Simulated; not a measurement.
# C2Si2: levels of theory

Aim: for C2Si2, compare levels of theory; the runs are relaxing the atoms and harmonic vibrations.

Computed with an electronic-structure code (DFT unrestricted PBE0, Gaussian basis aug-cc-pV(T+d)Z, and further levels as typed in the inputs, unless a step's input says otherwise).

1 further run of the same task is left out (it didn't finish).

## 1. The starting structure

Bond lengths: Si1–C2 1.723 Å, C2–C3 1.274 Å, C3–Si4 1.723 Å. Angles: Si1–C2–C3 180.0°, C2–C3–Si4 180.0°.

Coordinates:

```xyz
4

Si    0.0000    0.0000   -2.3600
C     0.0000    0.0000   -0.6370
C     0.0000    0.0000    0.6370
Si    0.0000    0.0000    2.3600
```

## 2. Relaxing the atoms: C2Si2

The input, input.yaml:

```yaml
relax:
  f_tol: 0.001
  max_steps: 200
crystal:
  periodic: [false, false, false]
  atoms:
    - { symbol: Si, position_ang: [0.0, 0.0, -2.36] }
    - { symbol: C, position_ang: [0.0, 0.0, -0.637] }
    - { symbol: C, position_ang: [0.0, 0.0, 0.637] }
    - { symbol: Si, position_ang: [0.0, 0.0, 2.36] }
magnetization:
  spin_polarized: true
  initial_magnetization: 2
basis:
  gaussian: { orbitals: "aug-cc-pV(T+d)Z.json" }
hamiltonian:
  xc: pbe0
```

On the command line:

```console
> dft run input.yaml --threads 4 --pin off --max-ram 6144MiB --backend cpu --events-out ev --progress --plain --runs-dir out
```

Output:

```text
Warning: RAYON_NUM_THREADS=4 ignored (pool sized by the plan → 4); use --threads N
The last accepted step is kept in <dir> (removed where the run ends without a failure and the disk answers)
Engine: dft, x86_64-unknown-linux-gnu
Functional definition: PBE0
  parameter a = 0.25
  parameter kappa = 0.804
  parameter beta = 0.06672455060314922
  exchange = (1 - a)*pbe_x(kappa = kappa, mu = beta*pi^2/3) + a*exact_x
  correlation = pbe_c(beta = beta)
1178 factors; their error is unknown
mean field evaluation 1: about -17799.4391 eV, gradient 5.5e1 eV
mean field evaluation 2: about -17669.2623 eV, gradient 1.2e2 eV
mean field evaluation 4: about -17816.2322 eV, gradient 2.2e0 eV
mean field evaluation 8: about -17816.3785 eV, gradient 1.3e-1 eV
mean field evaluation 16: about -17816.3785 eV, gradient 7.8e-5 eV
mean field -17816.37854807 eV, -654.7398352665 hartree, gradient 1.1e-5 eV, S^2 2.033835; 1 other end points of the search recorded, 0 dependent functions left out
the calculation of the forces begins
reference -17816.37860779 eV, -654.7398374610 hartree; 21, 19 occupied and 181, 183 virtual orbitals, 1178 factors
relax step   1: F+E_penalty+E_count = -17816.37854807 eV  Δ(F+E_penalty+E_count) = +0.000e0 eV  max|allowed force component| = 2.943e-1 eV/Å  Δτ_max = 0.0000 Å  (48 SCF iters, accepted)
these checks for a lower state are left out or cut short: starts, cluster_reference, orbital_swaps, neighbouring_geometries, increment
1178 factors; their error is unknown
mean field -17816.38054725 eV, -654.7399087350 hartree, gradient 1.1e-5 eV, S^2 2.034212; 0 other end points of the search recorded, 0 dependent functions left out
the calculation of the forces begins
reference -17816.38060726 eV, -654.7399109404 hartree; 21, 19 occupied and 181, 183 virtual orbitals, 1178 factors
relax step   2: F+E_penalty+E_count = -17816.38054725 eV  Δ(F+E_penalty+E_count) = -1.999e-3 eV  max|allowed force component| = 1.733e-1 eV/Å  Δτ_max = 0.0047 Å  (43 SCF iters, accepted)
these checks for a lower state are left out or cut short: starts, cluster_reference, orbital_swaps, neighbouring_geometries, increment
1178 factors; their error is unknown
mean field evaluation 32: about -17816.2736 eV, gradient 7.3e-4 eV
mean field -17816.38126566 eV, -654.7399351362 hartree, gradient 2.3e-5 eV, S^2 2.034594; 0 other end points of the search recorded, 0 dependent functions left out
the calculation of the forces begins
reference -17816.38132600 eV, -654.7399373536 hartree; 21, 19 occupied and 181, 183 virtual orbitals, 1178 factors
relax step   3: F+E_penalty+E_count = -17816.38126566 eV  Δ(F+E_penalty+E_count) = -7.184e-4 eV  max|allowed force component| = 8.169e-3 eV/Å  Δτ_max = 0.0045 Å  (42 SCF iters, accepted)
these checks for a lower state are left out or cut short: starts, cluster_reference, orbital_swaps, neighbouring_geometries, increment
1178 factors; their error is unknown
mean field -17816.38126614 eV, -654.7399351538 hartree, gradient 1.1e-5 eV, S^2 2.034600; 0 other end points of the search recorded, 0 dependent functions left out
the calculation of the forces begins
reference -17816.38132649 eV, -654.7399373715 hartree; 21, 19 occupied and 181, 183 virtual orbitals, 1178 factors
relax step   4: F+E_penalty+E_count = -17816.38126614 eV  Δ(F+E_penalty+E_count) = -4.800e-7 eV  max|allowed force component| = 3.346e-4 eV/Å  Δτ_max = 0.0001 Å  (32 SCF iters, accepted)
1178 factors; their error is unknown
mean field evaluation 64: about -17816.2569 eV, gradient 1.2e0 eV
mean field -17816.38126614 eV, -654.7399351538 hartree, gradient 1.1e-5 eV, S^2 2.034600; 2 other end points of the search recorded, 0 dependent functions left out
the calculation of the forces begins
reference -17816.38132649 eV, -654.7399373715 hartree; 21, 19 occupied and 181, 183 virtual orbitals, 1178 factors
Total energy: -17816.38132649 eV, -654.7399373715 hartree
Atom 0 at    -0.000000     0.000000    -2.369277 Å, force     0.000000     0.000000    -0.000044 eV/Å
Atom 1 at     0.000000    -0.000000    -0.636390 Å, force    -0.000000    -0.000000    -0.000335 eV/Å
Atom 2 at     0.000000    -0.000000     0.636390 Å, force    -0.000000    -0.000000     0.000335 eV/Å
Atom 3 at    -0.000000     0.000000     2.369277 Å, force     0.000000     0.000000     0.000044 eV/Å
Dipole moment:     0.000000    -0.000000     0.000000 e Å
```

Wall time 11 s (4 threads of AMD EPYC 9R45 (Zen 5), shared host); peak memory 0.64 GiB.

Relaxation path:

| step | energy from step 1 (eV) | largest force component (eV/Å) |
| --- | --- | --- |
| 1 | 0.0000 | 0.2943 |
| 2 | -0.0020 | 0.1733 |
| 3 | -0.0027 | 0.0082 |
| 4 | -0.0027 | 0.0003 |

Step 1 is the start.

Before: Bond lengths: Si1–C2 1.723 Å, C2–C3 1.274 Å, C3–Si4 1.723 Å. Angles: Si1–C2–C3 180.0°, C2–C3–Si4 180.0°.

After: Bond lengths: Si1–C2 1.733 Å, C2–C3 1.273 Å, C3–Si4 1.733 Å. Angles: Si1–C2–C3 180.0°, C2–C3–Si4 180.0°.

## 3. Harmonic vibrations

It takes the final geometry of step 2.

The input, input.yaml:

```yaml
crystal:
  periodic: [false, false, false]
  atoms:
    - { symbol: Si, position_ang: [0.0, 0.0, -2.36927726] }
    - { symbol: C, position_ang: [0.0, 0.0, -0.63638952] }
    - { symbol: C, position_ang: [0.0, 0.0, 0.63638952] }
    - { symbol: Si, position_ang: [0.0, 0.0, 2.36927726] }
magnetization:
  spin_polarized: true
  initial_magnetization: 2
basis:
  gaussian: { orbitals: "aug-cc-pV(T+d)Z.json" }
hamiltonian:
  xc: pbe0
phonons: {}
```

On the command line:

```console
> dft run input.yaml --threads 4 --pin off --max-ram 6144MiB --backend cpu --events-out ev --progress --plain --runs-dir out
```

Output:

```text
Warning: RAYON_NUM_THREADS=4 ignored (pool sized by the plan → 4); use --threads N
Engine: dft, x86_64-unknown-linux-gnu
Functional definition: PBE0
  parameter a = 0.25
  parameter kappa = 0.804
  parameter beta = 0.06672455060314922
  exchange = (1 - a)*pbe_x(kappa = kappa, mu = beta*pi^2/3) + a*exact_x
  correlation = pbe_c(beta = beta)
1178 factors; their error is unknown
mean field evaluation 1: about -17799.2972 eV, gradient 5.5e1 eV
mean field evaluation 2: about -17667.0161 eV, gradient 1.3e2 eV
mean field evaluation 4: about -17816.2345 eV, gradient 2.2e0 eV
mean field evaluation 8: about -17816.3812 eV, gradient 1.3e-1 eV
mean field evaluation 16: about -17816.3813 eV, gradient 4.0e-5 eV
mean field -17816.38126614 eV, -654.7399351538 hartree, gradient 3.5e-5 eV, S^2 2.034600; 1 other end points of the search recorded, 0 dependent functions left out
the calculation of the forces begins
reference -17816.38132649 eV, -654.7399373715 hartree; 21, 19 occupied and 181, 183 virtual orbitals, 1178 factors
these checks for a lower state are left out or cut short: stability, starts, cluster_reference, orbital_swaps, neighbouring_geometries, increment
1178 factors; their error is unknown
mean field -17816.38126477 eV, -654.7399351033 hartree, gradient 1.6e-6 eV, S^2 2.034600; 0 other end points of the search recorded, 0 dependent functions left out
the calculation of the forces begins
reference -17816.38132511 eV, -654.7399373209 hartree; 21, 19 occupied and 181, 183 virtual orbitals, 1178 factors
these checks for a lower state are left out or cut short: stability, starts, cluster_reference, orbital_swaps, neighbouring_geometries, increment
1178 factors; their error is unknown
mean field evaluation 32: about -17816.3813 eV, gradient 1.6e-5 eV
mean field -17816.38126477 eV, -654.7399351033 hartree, gradient 1.6e-6 eV, S^2 2.034600; 0 other end points of the search recorded, 0 dependent functions left out
the calculation of the forces begins
reference -17816.38132511 eV, -654.7399373209 hartree; 21, 19 occupied and 181, 183 virtual orbitals, 1178 factors
these checks for a lower state are left out or cut short: stability, starts, cluster_reference, orbital_swaps, neighbouring_geometries, increment
1178 factors; their error is unknown
mean field -17816.38126477 eV, -654.7399351033 hartree, gradient 1.6e-6 eV, S^2 2.034600; 0 other end points of the search recorded, 0 dependent functions left out
the calculation of the forces begins
reference -17816.38132511 eV, -654.7399373209 hartree; 21, 19 occupied and 181, 183 virtual orbitals, 1178 factors
these checks for a lower state are left out or cut short: stability, starts, cluster_reference, orbital_swaps, neighbouring_geometries, increment
1178 factors; their error is unknown
mean field -17816.38126477 eV, -654.7399351033 hartree, gradient 1.6e-6 eV, S^2 2.034600; 0 other end points of the search recorded, 0 dependent functions left out
the calculation of the forces begins
reference -17816.38132511 eV, -654.7399373209 hartree; 21, 19 occupied and 181, 183 virtual orbitals, 1178 factors
these checks for a lower state are left out or cut short: stability, starts, cluster_reference, orbital_swaps, neighbouring_geometries, increment
1178 factors; their error is unknown
mean field -17816.38118146 eV, -654.7399320417 hartree, gradient 1.0e-6 eV, S^2 2.034500; 0 other end points of the search recorded, 0 dependent functions left out
the calculation of the forces begins
reference -17816.38124173 eV, -654.7399342566 hartree; 21, 19 occupied and 181, 183 virtual orbitals, 1178 factors
these checks for a lower state are left out or cut short: stability, starts, cluster_reference, orbital_swaps, neighbouring_geometries, increment
1178 factors; their error is unknown
mean field evaluation 64: about -17816.3812 eV, gradient 9.6e-7 eV
mean field -17816.38118241 eV, -654.7399320767 hartree, gradient 9.6e-7 eV, S^2 2.034699; 0 other end points of the search recorded, 0 dependent functions left out
the calculation of the forces begins
reference -17816.38124283 eV, -654.7399342971 hartree; 21, 19 occupied and 181, 183 virtual orbitals, 1178 factors
these checks for a lower state are left out or cut short: stability, starts, cluster_reference, orbital_swaps, neighbouring_geometries, increment
1178 factors; their error is unknown
mean field -17816.38125646 eV, -654.7399347981 hartree, gradient 1.6e-6 eV, S^2 2.034600; 0 other end points of the search recorded, 0 dependent functions left out
the calculation of the forces begins
reference -17816.38131681 eV, -654.7399370157 hartree; 21, 19 occupied and 181, 183 virtual orbitals, 1178 factors
these checks for a lower state are left out or cut short: stability, starts, cluster_reference, orbital_swaps, neighbouring_geometries, increment
1178 factors; their error is unknown
mean field -17816.38125646 eV, -654.7399347981 hartree, gradient 1.6e-6 eV, S^2 2.034600; 0 other end points of the search recorded, 0 dependent functions left out
the calculation of the forces begins
reference -17816.38131681 eV, -654.7399370157 hartree; 21, 19 occupied and 181, 183 virtual orbitals, 1178 factors
these checks for a lower state are left out or cut short: stability, starts, cluster_reference, orbital_swaps, neighbouring_geometries, increment
1178 factors; their error is unknown
mean field -17816.38125646 eV, -654.7399347981 hartree, gradient 1.6e-6 eV, S^2 2.034600; 0 other end points of the search recorded, 0 dependent functions left out
the calculation of the forces begins
reference -17816.38131681 eV, -654.7399370157 hartree; 21, 19 occupied and 181, 183 virtual orbitals, 1178 factors
these checks for a lower state are left out or cut short: stability, starts, cluster_reference, orbital_swaps, neighbouring_geometries, increment
1178 factors; their error is unknown
mean field evaluation 96: about -17816.3813 eV, gradient 1.5e-6 eV
mean field -17816.38125646 eV, -654.7399347981 hartree, gradient 1.6e-6 eV, S^2 2.034600; 0 other end points of the search recorded, 0 dependent functions left out
the calculation of the forces begins
reference -17816.38131681 eV, -654.7399370157 hartree; 21, 19 occupied and 181, 183 virtual orbitals, 1178 factors
these checks for a lower state are left out or cut short: stability, starts, cluster_reference, orbital_swaps, neighbouring_geometries, increment
1178 factors; their error is unknown
mean field -17816.38098445 eV, -654.7399248017 hartree, gradient 1.2e-6 eV, S^2 2.034660; 0 other end points of the search recorded, 0 dependent functions left out
the calculation of the forces begins
reference -17816.38104494 eV, -654.7399270246 hartree; 21, 19 occupied and 181, 183 virtual orbitals, 1178 factors
these checks for a lower state are left out or cut short: stability, starts, cluster_reference, orbital_swaps, neighbouring_geometries, increment
1178 factors; their error is unknown
mean field -17816.38098762 eV, -654.7399249182 hartree, gradient 1.2e-6 eV, S^2 2.034536; 0 other end points of the search recorded, 0 dependent functions left out
the calculation of the forces begins
reference -17816.38104782 eV, -654.7399271306 hartree; 21, 19 occupied and 181, 183 virtual orbitals, 1178 factors
Total energy: -17816.38132649 eV, -654.7399373715 hartree
Atom 0 at     0.000000     0.000000    -2.369277 Å, force     0.000000     0.000000    -0.000042 eV/Å
Atom 1 at     0.000000     0.000000    -0.636390 Å, force    -0.000000    -0.000000    -0.000332 eV/Å
Atom 2 at     0.000000     0.000000     0.636390 Å, force    -0.000000    -0.000000     0.000332 eV/Å
Atom 3 at     0.000000     0.000000     2.369277 Å, force     0.000000     0.000000     0.000042 eV/Å
Dipole moment:     0.000000    -0.000000    -0.000000 e Å
Vibrations: 122.97 122.97 365.65 365.65 487.32 921.65 1869.04 cm⁻¹, zero-point energy 0.263791 eV
```

Run time: 20 s. Hardware: 4 threads of AMD EPYC 9R45 (Zen 5), shared host; peak memory 0.64 GiB.

Harmonic frequencies from the force constants, with rigid motions projected out (i: imaginary):

| mode | cm⁻¹ |
| --- | --- |
| 1 | 123 |
| 2 | 123 |
| 3 | 366 |
| 4 | 366 |
| 5 | 488 |
| 6 | 922 |
| 7 | 1870 |

## 4. Relaxing the atoms: unrestricted B3LYP, Gaussian basis aug-cc-pV(T+d)Z

The input, input.yaml:

```yaml
relax:
  f_tol: 0.001
  max_steps: 200
crystal:
  periodic: [false, false, false]
  atoms:
    - { symbol: Si, position_ang: [0.0, 0.0, -2.36] }
    - { symbol: C, position_ang: [0.0, 0.0, -0.637] }
    - { symbol: C, position_ang: [0.0, 0.0, 0.637] }
    - { symbol: Si, position_ang: [0.0, 0.0, 2.36] }
magnetization:
  spin_polarized: true
  initial_magnetization: 2
basis:
  gaussian: { orbitals: "aug-cc-pV(T+d)Z.json" }
hamiltonian:
  xc: { name: B3LYP }
```

On the command line:

```console
> dft run input.yaml --threads 4 --pin off --max-ram 6144MiB --backend cpu --events-out ev --progress --plain --runs-dir out
```

Output:

```text
Warning: RAYON_NUM_THREADS=4 ignored (pool sized by the plan → 4); use --threads N
The last accepted step is kept in <dir> (removed where the run ends without a failure and the disk answers)
Engine: dft, x86_64-unknown-linux-gnu
Functional definition: B3LYP
  parameter a0 = 0.2
  parameter ax = 0.72
  parameter ac = 0.81
  exchange = (1 - a0 - ax)*slater_x + ax*b88_x + a0*exact_x
  correlation = (1 - ac)*vwn_rpa_c + ac*lyp_c
1172 factors; their error is unknown
mean field evaluation 1: about -17806.9840 eV, gradient 5.9e1 eV
mean field evaluation 2: about -17644.3491 eV, gradient 1.4e2 eV
mean field evaluation 4: about -17826.6687 eV, gradient 2.9e0 eV
mean field evaluation 8: about -17826.8035 eV, gradient 1.1e-1 eV
mean field evaluation 16: about -17826.8036 eV, gradient 3.2e-5 eV
mean field -17826.80357912 eV, -655.1229480911 hartree, gradient 2.5e-5 eV, S^2 2.019700; 1 other end points of the search recorded, 0 dependent functions left out
the calculation of the forces begins
reference -17826.80385780 eV, -655.1229583326 hartree; 21, 19 occupied and 181, 183 virtual orbitals, 1172 factors
relax step   1: F+E_penalty+E_count = -17826.80357912 eV  Δ(F+E_penalty+E_count) = +0.000e0 eV  max|allowed force component| = 3.943e-1 eV/Å  Δτ_max = 0.0000 Å  (48 SCF iters, accepted)
these checks for a lower state are left out or cut short: starts, cluster_reference, orbital_swaps, neighbouring_geometries, increment
1172 factors; their error is unknown
mean field -17826.80737366 eV, -655.1230875379 hartree, gradient 8.5e-6 eV, S^2 2.020020; 0 other end points of the search recorded, 0 dependent functions left out
the calculation of the forces begins
reference -17826.80765289 eV, -655.1230977993 hartree; 21, 19 occupied and 181, 183 virtual orbitals, 1172 factors
relax step   2: F+E_penalty+E_count = -17826.80737366 eV  Δ(F+E_penalty+E_count) = -3.795e-3 eV  max|allowed force component| = 2.419e-1 eV/Å  Δτ_max = 0.0065 Å  (47 SCF iters, accepted)
these checks for a lower state are left out or cut short: starts, cluster_reference, orbital_swaps, neighbouring_geometries, increment
1172 factors; their error is unknown
mean field evaluation 32: about -17826.8088 eV, gradient 9.8e-2 eV
mean field -17826.80883866 eV, -655.1231413757 hartree, gradient 2.4e-5 eV, S^2 2.020368; 0 other end points of the search recorded, 0 dependent functions left out
the calculation of the forces begins
reference -17826.80911849 eV, -655.1231516593 hartree; 21, 19 occupied and 181, 183 virtual orbitals, 1172 factors
relax step   3: F+E_penalty+E_count = -17826.80883866 eV  Δ(F+E_penalty+E_count) = -1.465e-3 eV  max|allowed force component| = 1.750e-2 eV/Å  Δτ_max = 0.0066 Å  (44 SCF iters, accepted)
these checks for a lower state are left out or cut short: starts, cluster_reference, orbital_swaps, neighbouring_geometries, increment
1172 factors; their error is unknown
mean field -17826.80884092 eV, -655.1231414589 hartree, gradient 2.1e-5 eV, S^2 2.020377; 0 other end points of the search recorded, 0 dependent functions left out
the calculation of the forces begins
reference -17826.80912078 eV, -655.1231517434 hartree; 21, 19 occupied and 181, 183 virtual orbitals, 1172 factors
relax step   4: F+E_penalty+E_count = -17826.80884092 eV  Δ(F+E_penalty+E_count) = -2.265e-6 eV  max|allowed force component| = 3.386e-4 eV/Å  Δτ_max = 0.0001 Å  (35 SCF iters, accepted)
1172 factors; their error is unknown
mean field evaluation 64: about -17825.9301 eV, gradient 3.7e0 eV
mean field -17826.80884092 eV, -655.1231414589 hartree, gradient 2.1e-5 eV, S^2 2.020377; 2 other end points of the search recorded, 0 dependent functions left out
the calculation of the forces begins
reference -17826.80912078 eV, -655.1231517434 hartree; 21, 19 occupied and 181, 183 virtual orbitals, 1172 factors
Total energy: -17826.80912078 eV, -655.1231517434 hartree
Atom 0 at    -0.000000     0.000000    -2.373184 Å, force     0.000000    -0.000000    -0.000064 eV/Å
Atom 1 at     0.000000    -0.000000    -0.636176 Å, force    -0.000000     0.000000    -0.000339 eV/Å
Atom 2 at     0.000000    -0.000000     0.636176 Å, force    -0.000000    -0.000000     0.000339 eV/Å
Atom 3 at    -0.000000     0.000000     2.373184 Å, force     0.000000     0.000000     0.000064 eV/Å
Dipole moment:    -0.000000    -0.000000    -0.000000 e Å
```

It took 11 s on 4 threads of AMD EPYC 9R45 (Zen 5), shared host; peak memory 0.64 GiB.

The steps of the relaxation:

| step | energy from step 1 (eV) | largest force component (eV/Å) |
| --- | --- | --- |
| 1 | 0.0000 | 0.3943 |
| 2 | -0.0038 | 0.2419 |
| 3 | -0.0053 | 0.0175 |
| 4 | -0.0053 | 0.0003 |

Step 1 is the start.

Before: Bond lengths: Si1–C2 1.723 Å, C2–C3 1.274 Å, C3–Si4 1.723 Å. Angles: Si1–C2–C3 180.0°, C2–C3–Si4 180.0°.

After: Bond lengths: Si1–C2 1.737 Å, C2–C3 1.272 Å, C3–Si4 1.737 Å. Angles: Si1–C2–C3 180.0°, C2–C3–Si4 180.0°.

## 5. Results

```
step                                               level  energy above the lowest (eV)  charge  2S+1 typed  ⟨S²⟩  dipole (D)  time
   2   unrestricted PBE0, Gaussian basis aug-cc-pV(T+d)Z                         0.000       0           3  2.03        0.00  11 s
   3   unrestricted PBE0, Gaussian basis aug-cc-pV(T+d)Z                         0.000       0           3  2.03        0.00  20 s
   4  unrestricted B3LYP, Gaussian basis aug-cc-pV(T+d)Z                           n/a       0           3  2.02        0.00  11 s
```

Energies compare only among runs of one formula, size, charge, level and basis; each such set counts from its lowest member.

```
                     quantity             value
harmonic frequencies (step 3)  123 to 1870 cm⁻¹
   zero-point energy (step 3)          0.264 eV
```

In words: In step 3 all modes are real: a minimum.
